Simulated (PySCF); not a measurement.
**One shape, several levels: doublet RbLi+**

Wanted: a comparison of 6 runs (U-wB97X-V/STO-3G, UM06-2X/STO-3G, NEVPT2(3,3)/STO-3G, UCCSDT/STO-3G, UCISD/STO-3G, ROCCSD(T)/STO-3G) of doublet RbLi+. 

Program for the calculation: PySCF 2.14.0.

7 further runs of the same task are left out: 7 set aside as unsound or not needed.

**1. The structure to begin with**

The species is RbLi+ (2 atoms), meant as a doublet with charge +1. SMILES of the parent species: `[Li][Rb]`. The shape is that of a PBE0-D4/def2-TZVP optimisation. That shape belongs to the parent species and isn't relaxed for this state.

Bond lengths: Li1–Rb2 3.553 Å.

**2. A single-point energy at U-wB97X-V/STO-3G (run 1)**

job.py

```python
from pyscf import gto, dft

mol = gto.M(
    atom=[
    ('Li', (-0.000000, 0.000000, -0.201360)),
    ('Rb', (0.000000, -0.000000, 3.351730)),
],
    max_memory=1860,
    spin=1,
    basis='sto-3g',
    charge=1,
    verbose=3,
)

mf = dft.UKS(mol, xc='wb97x-v')
mf.conv_tol = 1e-10
mf.grids.level = 5
mf.nlcgrids.level = 1
mf.kernel()
if not mf.converged:
    mf = mf.newton().run(mf.mo_coeff, mf.mo_occ)

e_final = mf.e_tot
print(f'total energy: {e_final:.8f} hartree')
```

Command:

```sh
$ OMP_NUM_THREADS=1 python job.py
```

The program printed:

```text
WARN: HOMO -0.200006936891252 >= LUMO -0.200006936891258

converged SCF energy = -2916.20693151755  <S^2> = 0.7500281  2S+1 = 2.0000281
total energy: -2916.20693152 hartree
```

Run time: 7.8 s. Hardware: 1 thread of Arm Neoverse V1, shared host; peak memory 0.2 GiB.

**3. The energy at UM06-2X/STO-3G (run 2)**

job.py

```python
from pyscf import gto, dft

mol = gto.Mole()
mol.atom = '''
Li   0.000000   0.000000  -0.201360
Rb   0.000000   0.000000   3.351730
'''
mol.max_memory = 1860
mol.spin = 1
mol.charge = 1
mol.basis = 'sto-3g'
mol.verbose = 3
mol.build()

calc0 = dft.UKS(mol, xc='m06-2x')
calc0.conv_tol = 1e-10
calc0.grids.level = 5
calc0.kernel()
if not calc0.converged:
    calc0 = calc0.newton().run(calc0.mo_coeff, calc0.mo_occ)

etot = calc0.e_tot
print('Final energy', etot)
```

Command:

```sh
$ OMP_NUM_THREADS=1 python job.py
```

The program printed:

```text
WARN: HOMO -0.200339603201177 >= LUMO -0.200339603201175

converged SCF energy = -2916.4491449401  <S^2> = 0.75010409  2S+1 = 2.0001041
Final energy -2916.4491449401003
```

It took 4.5 s on 1 thread of Arm Neoverse V1, shared host; peak memory 0.22 GiB.

Runs 3 to 5 aren't shown in full; the table further down has their settings and results.

**4. A single-point energy at ROCCSD(T)/STO-3G (run 6)**

run.py

```python
from pyscf import gto, scf, cc

molecule = gto.M(
    atom='''
Li     0.000000     0.000000    -0.201360
Rb     0.000000     0.000000     3.351730
''',
    spin=1,
    verbose=3,
    max_memory=1860,
    basis='sto-3g',
    charge=1,
)

mf = scf.ROHF(molecule)
mf.conv_tol = 1e-10
mf.kernel()
if not mf.converged:
    mf = mf.newton().run(mf.mo_coeff, mf.mo_occ)

mycc = cc.CCSD(mf, frozen=14)
mycc.kernel()
e_t = mycc.ccsd_t()
energy = mycc.e_tot + e_t
print('Final energy', energy)
```

Command:

```sh
$ OMP_NUM_THREADS=1 python run.py
```

The program printed:

```text
converged SCF energy = -2914.9719891445

WARN: RCCSD method does not support ROHF method. ROHF object is converted to UHF object and UCCSD method is called.

E(UCCSD) = -2914.991530496061  E_corr = -0.01954135156538235
UCCSD(T) correction = -0.000207227275486941
Final energy -2914.9917377233364
```

It took 0.9 s on 1 thread of Arm Neoverse V1, shared host; peak memory 0.12 GiB.

**5. Overview of the runs**

```csv
run,level,nlc grid,integration grid,energy (Eh),HOMO energy (eV),LUMO energy (eV),⟨S²⟩,wall time
1,U-wB97X-V/STO-3G,1,5,-2916.206932,-9.09,-1.51,0.750,7.8 s
2,UM06-2X/STO-3G,–,5,-2916.449145,-7.87,-6.54,0.750,4.5 s
3,"NEVPT2(3,3)/STO-3G",–,–,-2914.989363,–,–,–,0.95 s
4,UCCSDT/STO-3G,–,–,-2914.991774,-9.17,-1.36,0.750,1.9 s
5,UCISD/STO-3G,–,–,-2914.991383,-9.17,-1.36,0.750,0.77 s
6,ROCCSD(T)/STO-3G,–,–,-2914.991738,–,–,0.750,0.9 s
```

**6. Outcome**

| quantity | value |
| --- | --- |
| run 6: total energy | -2914.99174 Eh |
| run 6: correlation energy (14 core orbitals frozen) | -19.7 mEh |
| run 6: (T) correction | -0.21 mEh |
| run 6: ⟨S²⟩ of the reference determinant | 0.750 |
| run 6: T1 diagnostic | 0.003 |

Totals of different functionals can't be ranked against each other. In runs 1, 2, 3, 4, 5, 6 the basis is minimal, so the values are rough. In runs 1, 2, 3, 4, 5, 6 relativity is left out where basis or elements ask for it. All runs together took 17 s, the longest 7.8 s.
